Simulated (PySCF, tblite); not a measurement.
# C3H6BN: diradical character, part 2 of 4

tblite 0.8.0 and PySCF 2.14.0. Atoms count from 0. The steps go on from the part before.

### 9 Diradical character: CAM-B3LYP/def2-SVP, geometry of multiplicity 3

The job: settings as JSON, then the geometry in Å.

```
{"job": {"kind": "bs", "xc": "CAM-B3LYP", "basis": "def2-SVP", "rks": true, "grid": 1}, "charge": 0, "high_spin_multiplicity": 3}
N     -0.205820     1.161362     1.237495
C     -0.493787     0.247586     0.300082
C     -1.814545     0.017777    -0.158586
C      0.596173    -0.520886    -0.250864
B      2.074766    -0.402569     0.157778
H     -1.076690     1.622851     1.526626
H     -2.652037     0.589903     0.249971
H     -2.029278    -0.730862    -0.924303
H      0.297540    -1.242417    -1.021630
H      2.425548     0.367531     1.014432
H      2.888977    -1.104938    -0.397930
```

Method: CAM-B3LYP/def2-SVP high-spin, broken-symmetry and restricted single points, gas phase.

Output:

```text
high-spin state, multiplicity 3
final grid: 40672 points
cycle   1  E = -197.1370604788  dE = -2.226e-02  |g| = 4.936e-02  |ddm| = 4.970e-01
cycle   2  E = -197.1394004135  dE = -2.340e-03  |g| = 3.253e-02  |ddm| = 1.237e-01
cycle   3  E = -197.1401610577  dE = -7.606e-04  |g| = 1.152e-02  |ddm| = 4.177e-02
cycle   4  E = -197.1404460893  dE = -2.850e-04  |g| = 5.382e-03  |ddm| = 3.395e-02
cycle   5  E = -197.1404795466  dE = -3.346e-05  |g| = 1.889e-03  |ddm| = 1.030e-02
cycle   6  E = -197.1404830444  dE = -3.498e-06  |g| = 7.761e-04  |ddm| = 4.218e-03
cycle   7  E = -197.1404835069  dE = -4.625e-07  |g| = 2.540e-04  |ddm| = 1.233e-03
cycle   8  E = -197.1404835889  dE = -8.203e-08  |g| = 1.089e-04  |ddm| = 4.773e-04
cycle   9  E = -197.1404836245  dE = -3.561e-08  |g| = 3.785e-05  |ddm| = 3.745e-04
cycle  10  E = -197.1404836284  dE = -3.878e-09  |g| = 1.447e-05  |ddm| = 1.289e-04
converged SCF energy = -197.1404836284

broken-symmetry state, M_S = 0, start: spins of the second site flipped
final grid: 40672 points
cycle   1  E = -197.1188520312  dE = -1.032e-02  |g| = 4.164e-02  |ddm| = 1.607e-01
cycle   2  E = -197.1205070141  dE = -1.655e-03  |g| = 4.924e-02  |ddm| = 1.197e-01
cycle   3  E = -197.1219089174  dE = -1.402e-03  |g| = 1.717e-02  |ddm| = 5.918e-02
cycle   4  E = -197.1225012214  dE = -5.923e-04  |g| = 6.204e-03  |ddm| = 5.011e-02
cycle   5  E = -197.1225748209  dE = -7.360e-05  |g| = 2.948e-03  |ddm| = 1.359e-02
cycle   6  E = -197.1226303332  dE = -5.551e-05  |g| = 2.242e-03  |ddm| = 1.286e-02
cycle   7  E = -197.1226759461  dE = -4.561e-05  |g| = 1.813e-03  |ddm| = 1.290e-02
cycle   8  E = -197.1227297295  dE = -5.378e-05  |g| = 1.282e-03  |ddm| = 1.962e-02
cycle   9  E = -197.1227715053  dE = -4.178e-05  |g| = 6.149e-04  |ddm| = 2.552e-02
cycle  10  E = -197.1227801036  dE = -8.598e-06  |g| = 3.008e-04  |ddm| = 1.320e-02
cycle  11  E = -197.1227809057  dE = -8.020e-07  |g| = 1.106e-04  |ddm| = 3.520e-03
cycle  12  E = -197.1227810273  dE = -1.216e-07  |g| = 3.421e-05  |ddm| = 1.501e-03
cycle  13  E = -197.1227810374  dE = -1.010e-08  |g| = 2.657e-05  |ddm| = 5.454e-04
cycle  14  E = -197.1227810382  dE = -8.255e-10  |g| = 7.922e-06  |ddm| = 5.949e-05
converged SCF energy = -197.1227810382

<S^2> high spin = 2.0504, broken symmetry = 1.0137
E(HS) - E(BS) = -3885.27 cm-1
J_noodleman = 3885.27 cm-1
J_unprojected = 1942.63 cm-1
J_yamaguchi = 3747.56 cm-1

restricted closed-shell singlet
final grid: 40672 points
cycle   1  E = -196.5364680058  dE =  4.775e-01  |g| = 1.306e+00  |ddm| = 2.196e+00
cycle   2  E = -195.4264541457  dE =  1.110e+00  |g| = 2.565e+00  |ddm| = 3.598e+00
cycle   3  E = -196.9591896673  dE = -1.533e+00  |g| = 6.282e-01  |ddm| = 1.888e+00
cycle   4  E = -197.0170111888  dE = -5.782e-02  |g| = 4.252e-01  |ddm| = 6.933e-01
cycle   5  E = -197.0626393200  dE = -4.563e-02  |g| = 1.225e-01  |ddm| = 3.910e-01
cycle   6  E = -197.0665267503  dE = -3.887e-03  |g| = 7.535e-02  |ddm| = 1.865e-01
cycle   7  E = -197.0680547345  dE = -1.528e-03  |g| = 2.597e-02  |ddm| = 7.619e-02
cycle   8  E = -197.0683457618  dE = -2.910e-04  |g| = 1.868e-02  |ddm| = 4.612e-02
cycle   9  E = -197.0685249977  dE = -1.792e-04  |g| = 1.447e-02  |ddm| = 5.179e-02
cycle  10  E = -197.0686189559  dE = -9.396e-05  |g| = 6.540e-03  |ddm| = 4.106e-02
cycle  11  E = -197.0686388864  dE = -1.993e-05  |g| = 9.373e-04  |ddm| = 2.425e-02
cycle  12  E = -197.0686394113  dE = -5.249e-07  |g| = 2.004e-04  |ddm| = 4.616e-03
cycle  13  E = -197.0686394173  dE = -6.065e-09  |g| = 1.613e-04  |ddm| = 5.514e-04
cycle  14  E = -197.0686394385  dE = -2.116e-08  |g| = 5.392e-05  |ddm| = 9.612e-04
cycle  15  E = -197.0686394410  dE = -2.487e-09  |g| = 2.828e-05  |ddm| = 1.447e-04
converged SCF energy = -197.0686394410
```

Run time: 8.8 s. Hardware: 1 thread of AMD EPYC 7R43, shared host; peak memory 0.44 GiB.

Key values:

```tsv
quantity	value
J (Yamaguchi)	3748 cm⁻¹
low less high spin, projected	22.0 kcal/mol
closed shell less high spin (no spin gap: the broken-symmetry state lies far lower)	45.1 kcal/mol
```

### 10 Diradical character: B3LYP/def2-SVP, geometry of multiplicity 3

Settings changed since step 9:

```diff
@@ -1,2 +1,2 @@
-{"job": {"kind": "bs", "xc": "CAM-B3LYP", "basis": "def2-SVP", "rks": true, "grid": 1}, "charge": 0, "high_spin_multiplicity": 3}
+{"job": {"kind": "bs", "xc": "B3LYP", "basis": "def2-SVP", "rks": true, "grid": 1}, "charge": 0, "high_spin_multiplicity": 3}
 N     -0.205820     1.161362     1.237495
```

Method: B3LYP/def2-SVP high-spin, broken-symmetry and restricted single points, gas phase.

Output:

```text
high-spin state, multiplicity 3
final grid: 40672 points
cycle   1  E = -197.2606930583  dE = -2.741e-02  |g| = 5.691e-02  |ddm| = 6.078e-01
cycle   2  E = -197.2623253272  dE = -1.632e-03  |g| = 5.167e-02  |ddm| = 1.463e-01
cycle   3  E = -197.2638879355  dE = -1.563e-03  |g| = 1.166e-02  |ddm| = 7.268e-02
cycle   4  E = -197.2640162681  dE = -1.283e-04  |g| = 9.363e-03  |ddm| = 2.904e-02
cycle   5  E = -197.2640789485  dE = -6.268e-05  |g| = 2.868e-03  |ddm| = 1.447e-02
cycle   6  E = -197.2640834601  dE = -4.512e-06  |g| = 9.701e-04  |ddm| = 4.330e-03
cycle   7  E = -197.2640839518  dE = -4.917e-07  |g| = 3.371e-04  |ddm| = 1.419e-03
cycle   8  E = -197.2640840158  dE = -6.396e-08  |g| = 1.005e-04  |ddm| = 5.243e-04
cycle   9  E = -197.2640840238  dE = -7.995e-09  |g| = 3.158e-05  |ddm| = 1.806e-04
converged SCF energy = -197.2640840238

broken-symmetry state, M_S = 0, start: spins of the second site flipped
final grid: 40672 points
cycle   1  E = -197.2462245675  dE = -7.138e-03  |g| = 5.848e-02  |ddm| = 1.925e-01
cycle   2  E = -197.2328776677  dE =  1.335e-02  |g| = 1.702e-01  |ddm| = 2.571e-01
cycle   3  E = -197.2488288627  dE = -1.595e-02  |g| = 9.499e-03  |ddm| = 1.889e-01
cycle   4  E = -197.2489602413  dE = -1.314e-04  |g| = 7.261e-03  |ddm| = 2.276e-02
cycle   5  E = -197.2490339513  dE = -7.371e-05  |g| = 2.315e-03  |ddm| = 1.568e-02
cycle   6  E = -197.2490632037  dE = -2.925e-05  |g| = 1.958e-03  |ddm| = 1.022e-02
cycle   7  E = -197.2490920080  dE = -2.880e-05  |g| = 1.550e-03  |ddm| = 1.238e-02
cycle   8  E = -197.2491217418  dE = -2.973e-05  |g| = 9.890e-04  |ddm| = 1.674e-02
cycle   9  E = -197.2491444064  dE = -2.266e-05  |g| = 5.797e-04  |ddm| = 2.240e-02
cycle  10  E = -197.2491478885  dE = -3.482e-06  |g| = 2.905e-04  |ddm| = 8.405e-03
cycle  11  E = -197.2491486031  dE = -7.146e-07  |g| = 8.608e-05  |ddm| = 4.958e-03
cycle  12  E = -197.2491486199  dE = -1.675e-08  |g| = 2.891e-05  |ddm| = 5.254e-04
cycle  13  E = -197.2491486236  dE = -3.784e-09  |g| = 6.637e-06  |ddm| = 3.404e-04
converged SCF energy = -197.2491486236

<S^2> high spin = 2.0335, broken symmetry = 1.0032
E(HS) - E(BS) = -3277.94 cm-1
J_noodleman = 3277.94 cm-1
J_unprojected = 1638.97 cm-1
J_yamaguchi = 3181.64 cm-1

restricted closed-shell singlet
final grid: 40672 points
cycle   1  E = -195.4572905638  dE =  1.690e+00  |g| = 2.112e+00  |ddm| = 2.664e+00
cycle   2  E = -187.9925228872  dE =  7.465e+00  |g| = 5.196e+00  |ddm| = 6.443e+00
cycle   3  E = -196.3406100085  dE = -8.348e+00  |g| = 1.850e+00  |ddm| = 5.167e+00
cycle   4  E = -196.9000840205  dE = -5.595e-01  |g| = 9.858e-01  |ddm| = 1.139e+00
cycle   5  E = -197.0158121389  dE = -1.157e-01  |g| = 7.722e-01  |ddm| = 1.212e+00
cycle   6  E = -197.0208559876  dE = -5.044e-03  |g| = 6.858e-01  |ddm| = 1.508e+00
cycle   7  E = -197.0938542993  dE = -7.300e-02  |g| = 5.353e-01  |ddm| = 1.729e+00
cycle   8  E = -197.1921616318  dE = -9.831e-02  |g| = 2.100e-01  |ddm| = 1.131e+00
cycle   9  E = -197.2060931677  dE = -1.393e-02  |g| = 4.304e-02  |ddm| = 2.846e-01
cycle  10  E = -197.2055664984  dE =  5.267e-04  |g| = 6.046e-02  |ddm| = 1.213e-01
cycle  11  E = -197.2054191704  dE =  1.473e-04  |g| = 6.234e-02  |ddm| = 1.947e-02
cycle  12  E = -197.2052941294  dE =  1.250e-04  |g| = 6.500e-02  |ddm| = 4.454e-03
cycle  13  E = -197.2055386016  dE = -2.445e-04  |g| = 5.845e-02  |ddm| = 9.736e-03
cycle  14  E = -197.2067923762  dE = -1.254e-03  |g| = 1.948e-03  |ddm| = 8.382e-02
cycle  15  E = -197.2067931172  dE = -7.410e-07  |g| = 1.220e-03  |ddm| = 3.611e-03
cycle  16  E = -197.2067936285  dE = -5.114e-07  |g| = 1.946e-04  |ddm| = 1.623e-03
cycle  17  E = -197.2067936408  dE = -1.230e-08  |g| = 8.693e-05  |ddm| = 2.489e-04
cycle  18  E = -197.2067936436  dE = -2.785e-09  |g| = 2.584e-05  |ddm| = 1.719e-04
converged SCF energy = -197.2067936436
```

Run time: 6.9 s. Hardware: 1 thread of AMD EPYC 7R43, shared host; peak memory 0.44 GiB.

In short:

```tsv
quantity	value
J (Yamaguchi)	3182 cm⁻¹
low less high spin, projected	18.5 kcal/mol
closed shell less high spin (no spin gap: the broken-symmetry state lies far lower)	36.0 kcal/mol
```

### 11 Diradical character: B3LYP/6-31G, geometry of multiplicity 3

Settings changed since step 10:

```diff
@@ -1,2 +1,2 @@
-{"job": {"kind": "bs", "xc": "B3LYP", "basis": "def2-SVP", "rks": true, "grid": 1}, "charge": 0, "high_spin_multiplicity": 3}
+{"job": {"kind": "bs", "xc": "B3LYP", "basis": "6-31G", "rks": true, "grid": 1, "x2c": false}, "charge": 0, "high_spin_multiplicity": 3}
 N     -0.205820     1.161362     1.237495
```

Method: B3LYP/6-31G high-spin, broken-symmetry and restricted single points, gas phase.

Output:

```text
high-spin state, multiplicity 3
final grid: 40672 points
cycle   1  E = -197.3149993564  dE =  3.480e-01  |g| = 2.232e-01  |ddm| = 2.250e+00
cycle   2  E = -197.3058326743  dE =  9.167e-03  |g| = 3.031e-01  |ddm| = 9.780e-01
cycle   3  E = -197.3520876466  dE = -4.625e-02  |g| = 6.368e-02  |ddm| = 4.943e-01
cycle   4  E = -197.3543616645  dE = -2.274e-03  |g| = 2.377e-02  |ddm| = 8.960e-02
cycle   5  E = -197.3548004556  dE = -4.388e-04  |g| = 8.461e-03  |ddm| = 4.689e-02
cycle   6  E = -197.3548675533  dE = -6.710e-05  |g| = 3.887e-03  |ddm| = 1.499e-02
cycle   7  E = -197.3548812229  dE = -1.367e-05  |g| = 8.767e-04  |ddm| = 6.966e-03
cycle   8  E = -197.3548817700  dE = -5.470e-07  |g| = 5.241e-04  |ddm| = 2.040e-03
cycle   9  E = -197.3548819397  dE = -1.697e-07  |g| = 8.482e-05  |ddm| = 6.882e-04
cycle  10  E = -197.3548819453  dE = -5.592e-09  |g| = 5.868e-05  |ddm| = 2.187e-04
converged SCF energy = -197.3548819453

broken-symmetry state, M_S = 0, start: spins of the second site flipped
final grid: 40672 points
cycle   1  E = -197.3370971968  dE = -6.642e-03  |g| = 5.626e-02  |ddm| = 1.954e-01
cycle   2  E = -197.3239714772  dE =  1.313e-02  |g| = 1.674e-01  |ddm| = 2.620e-01
cycle   3  E = -197.3395837800  dE = -1.561e-02  |g| = 8.160e-03  |ddm| = 1.877e-01
cycle   4  E = -197.3397022245  dE = -1.184e-04  |g| = 6.492e-03  |ddm| = 2.162e-02
cycle   5  E = -197.3397714562  dE = -6.923e-05  |g| = 2.071e-03  |ddm| = 1.603e-02
cycle   6  E = -197.3398006145  dE = -2.916e-05  |g| = 1.700e-03  |ddm| = 1.079e-02
cycle   7  E = -197.3398267914  dE = -2.618e-05  |g| = 1.367e-03  |ddm| = 1.212e-02
cycle   8  E = -197.3398542847  dE = -2.749e-05  |g| = 8.701e-04  |ddm| = 1.721e-02
cycle   9  E = -197.3398717900  dE = -1.751e-05  |g| = 4.841e-04  |ddm| = 2.068e-02
cycle  10  E = -197.3398737194  dE = -1.929e-06  |g| = 2.097e-04  |ddm| = 6.207e-03
cycle  11  E = -197.3398740965  dE = -3.771e-07  |g| = 3.626e-05  |ddm| = 3.587e-03
cycle  12  E = -197.3398741044  dE = -7.948e-09  |g| = 1.679e-05  |ddm| = 4.381e-04
converged SCF energy = -197.3398741044

<S^2> high spin = 2.0335, broken symmetry = 1.0023
E(HS) - E(BS) = -3293.84 cm-1
J_noodleman = 3293.84 cm-1
J_unprojected = 1646.92 cm-1
J_yamaguchi = 3194.17 cm-1

restricted closed-shell singlet
final grid: 40672 points
cycle   1  E = -195.5155790316  dE =  1.721e+00  |g| = 2.102e+00  |ddm| = 2.705e+00
cycle   2  E = -188.7451699732  dE =  6.770e+00  |g| = 4.650e+00  |ddm| = 7.405e+00
cycle   3  E = -196.6378963551  dE = -7.893e+00  |g| = 1.567e+00  |ddm| = 6.182e+00
cycle   4  E = -197.0380575495  dE = -4.002e-01  |g| = 8.842e-01  |ddm| = 1.221e+00
cycle   5  E = -197.1071880967  dE = -6.913e-02  |g| = 7.471e-01  |ddm| = 1.179e+00
cycle   6  E = -197.1391518737  dE = -3.196e-02  |g| = 6.341e-01  |ddm| = 1.433e+00
cycle   7  E = -197.1846586138  dE = -4.551e-02  |g| = 5.141e-01  |ddm| = 1.671e+00
cycle   8  E = -197.2566972817  dE = -7.204e-02  |g| = 3.153e-01  |ddm| = 1.346e+00
cycle   9  E = -197.2932969580  dE = -3.660e-02  |g| = 9.102e-02  |ddm| = 6.080e-01
cycle  10  E = -197.2922351306  dE =  1.062e-03  |g| = 1.111e-01  |ddm| = 1.581e-01
cycle  11  E = -197.2882365078  dE =  3.999e-03  |g| = 1.492e-01  |ddm| = 8.041e-02
cycle  12  E = -197.2886340549  dE = -3.975e-04  |g| = 1.457e-01  |ddm| = 5.540e-03
cycle  13  E = -197.2866490739  dE =  1.985e-03  |g| = 1.619e-01  |ddm| = 3.546e-02
cycle  14  E = -197.2964304080  dE = -9.781e-03  |g| = 1.882e-02  |ddm| = 2.683e-01
cycle  15  E = -197.2964979319  dE = -6.752e-05  |g| = 1.284e-02  |ddm| = 4.667e-02
cycle  16  E = -197.2965590916  dE = -6.116e-05  |g| = 3.424e-03  |ddm| = 1.584e-02
cycle  17  E = -197.2965621444  dE = -3.053e-06  |g| = 2.025e-03  |ddm| = 8.814e-03
cycle  18  E = -197.2965635520  dE = -1.408e-06  |g| = 5.738e-04  |ddm| = 2.080e-03
cycle  19  E = -197.2965636675  dE = -1.155e-07  |g| = 2.223e-04  |ddm| = 1.326e-03
cycle  20  E = -197.2965636876  dE = -2.014e-08  |g| = 6.249e-05  |ddm| = 4.618e-04
cycle  21  E = -197.2965636906  dE = -2.988e-09  |g| = 1.415e-05  |ddm| = 4.448e-04
converged SCF energy = -197.2965636906
```

It took 4.3 s on 1 thread of AMD EPYC 7R43, shared host; peak memory 0.44 GiB.

From this job:

```tsv
quantity	value
J (Yamaguchi)	3194 cm⁻¹
low less high spin, projected	18.6 kcal/mol
closed shell less high spin (no spin gap: the broken-symmetry state lies far lower)	36.6 kcal/mol
```

### 12 Diradical character: CASSCF and SC-NEVPT2/x2c-SVPall, X2C (2,2) in toluene, geometry of multiplicity 3

Settings changed since step 11:

```diff
@@ -1,2 +1,2 @@
-{"job": {"kind": "bs", "xc": "B3LYP", "basis": "6-31G", "rks": true, "grid": 1, "x2c": false}, "charge": 0, "high_spin_multiplicity": 3}
+{"job": {"kind": "cas", "basis": "x2c-SVPall", "active": "magnetic", "x2c": true, "solvent": "toluene"}, "charge": 0, "high_spin_multiplicity": 3}
 N     -0.205820     1.161362     1.237495
```

Level: CASSCF and SC-NEVPT2/x2c-SVPall spin states, scalar X2C, IEF-PCM toluene.

Output:

```text
start orbitals: natural orbitals of the high-spin HF determinant (converged)
active space: 2 electrons in 2 orbitals, 17 closed; orbitals optimised for multiplicities 3 1
macro   0  E = -196.0023669650  dE =  0.000e+00  |g| = 2.739e-01
macro   1  E = -196.0294577499  dE = -2.709e-02  |g| = 1.383e-01
macro   2  E = -196.0351680029  dE = -5.710e-03  |g| = 1.055e-01
macro   3  E = -196.0370453116  dE = -1.877e-03  |g| = 3.227e-02
macro   4  E = -196.0374173528  dE = -3.720e-04  |g| = 2.146e-02
macro   5  E = -196.0393968677  dE = -1.980e-03  |g| = 1.173e-01
macro   6  E = -196.0407827589  dE = -1.386e-03  |g| = 1.287e-01
macro   7  E = -196.0432948866  dE = -2.512e-03  |g| = 4.840e-02
macro   8  E = -196.0436646195  dE = -3.697e-04  |g| = 2.716e-02
macro   9  E = -196.0440412816  dE = -3.767e-04  |g| = 1.308e-02
macro  10  E = -196.0440757060  dE = -3.442e-05  |g| = 5.245e-03
macro  11  E = -196.0440805003  dE = -4.794e-06  |g| = 1.745e-03
macro  12  E = -196.0440816356  dE = -1.135e-06  |g| = 6.457e-04
macro  13  E = -196.0440817132  dE = -7.751e-08  |g| = 2.372e-04
CASSCF converged, mean energy = -196.0440817132
2S+1 = 3  root 0  E(CAS) = -196.04961532  E(NEVPT2) = -196.66088933  occupations 1.000 1.000
2S+1 = 1  root 0  E(CAS) = -196.03854811  E(NEVPT2) = -196.65053870  occupations 1.166 0.834
2S+1 = 1  root 1  E(CAS) = -195.80344800  E(NEVPT2) = -196.61792715  occupations 1.944 0.056
2S+1 = 1  root 2  E(CAS) = -195.75821806  E(NEVPT2) = -196.57844935  occupations 1.948 0.052
D(spin-spin) = -0.0820 cm-1, E/D = 0.067
D(spin-orbit) = 0.0000 cm-1, D(total) = -0.0820 cm-1, E/D = 0.067
```

It took 3 s on 1 thread of AMD EPYC 7R43, shared host; peak memory 0.44 GiB.

The solvent's field is frozen at that of the high-spin determinant; only differences between these total energies have meaning.

From this job:

```tsv
quantity	value
J (CASSCF)	1214 cm⁻¹
J (NEVPT2)	1136 cm⁻¹
low less high spin (NEVPT2)	6.5 kcal/mol
diradical index y0	0.83
zero-field D	-0.082 cm⁻¹
```

[end of part 2 of 4]
